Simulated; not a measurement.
A first try at a single point from an input written key by key of FH4NSeSi, SMILES N[SiH](F)[SeH], using the program's Python interface.

`fh4nsesi.yaml`
```yaml
crystal:
  periodic: [false, false, false]
  atoms:
    - { symbol: "N", position_ang: [-0.4744, 1.138, -0.2078] }
    - { symbol: Si, position_ang: [0.5401, -0.2012, 0.1719] }
    - { symbol: F, position_ang: [0.7706, -0.2511, 1.8241] }
    - { symbol: Se, position_ang: [-0.3715, -2.1271, -0.5086] }
    - { symbol: H, position_ang: [-0.6142, 1.1977, -1.2773] }
    - { symbol: H, position_ang: [-0.0073, 2.0645, 0.0534] }
    - { symbol: H, position_ang: [1.8581, -0.0347, -0.5154] }
    - { symbol: H, position_ang: [-1.6092, -1.8431, 0.4038] }
basis:
  gaussian: { orbitals: def2-SVP }
hamiltonian:
  xc: hf
output:
  forces: true
```

Script `run_deck.py`:
```python
"""FH4NSeSi through the session interface."""

import dft as az
import numpy as np

session = az.Session.from_deck("fh4nsesi.yaml")
r = session.execute().report

for key in ("converged", "free_energy_ev", "reference_energy_ev", "n_frozen", "n_occupied", "n_virtual"):
    print(f"{key:22s} {r[key]}")
symbols = ["N", "Si", "F", "Se", "H", "H", "H", "H"]

print("forces (eV/A)")
for symbol, f in zip(symbols, r["forces_ev_ang"]):
    print(f"  {symbol:2s} {f[0]:9.4f} {f[1]:9.4f} {f[2]:9.4f}")
charges = r["charge_distribution"]
print("dipole moment", round(4.803205 * float(np.linalg.norm(charges["dipole_moment_e_ang"])), 3), "D")
print("Mulliken:", [(s, round(q, 3)) for s, q in zip(symbols, charges["mulliken_charges_e"])])
```

`python run_deck.py` gives:
```text
Traceback (most recent call last):
  File "run_deck.py", line 7, in <module>
    r = session.execute().report
        ^^^^^^^^^^^^^^^
AttributeError: 'dft.Session' object has no attribute 'execute'
```

Why does it end like this?

The fault: a session has to be planned before it's executed. Mended:

```diff
--- before
+++ after
@@ -6,3 +6,3 @@
 session = az.Session.from_deck("fh4nsesi.yaml")
-r = session.execute().report
+r = session.plan(threads=1).execute().report
```

The mended script runs so:

```console
$ python run_deck.py
converged              True
free_energy_ev         -77405.03601118235
reference_energy_ev    -77405.03601118235
n_frozen               0
n_occupied             [34, 34]
n_virtual              [64, 64]
forces (eV/A)
  N     0.9771    2.3822   -2.1213
  Si    0.8988    0.4335    1.3481
  F    -0.2448    0.2557   -2.0476
  Se   -1.8079    0.0659    1.1631
  H     0.1134   -0.2058    2.8389
  H    -1.2712   -2.0889   -0.4321
  H    -0.1818   -0.3498    0.4985
  H     1.5164   -0.4927   -1.2476
dipole moment 2.659 D
Mulliken: [('N', -0.544), ('Si', 1.106), ('F', -0.493), ('Se', -0.335), ('H', 0.171), ('H', 0.165), ('H', -0.158), ('H', 0.089)]
```

What to keep in mind:
- Total energies depend on the basis set; only differences at equal settings carry meaning.
- The geometry is a force-field or estimated start, not a minimum of this method, and the basis set is short of its limit.
- Hardware and time: 2.3 s on 1 thread of Arm Neoverse V1, on a shared host, peak memory 0.24 GiB.
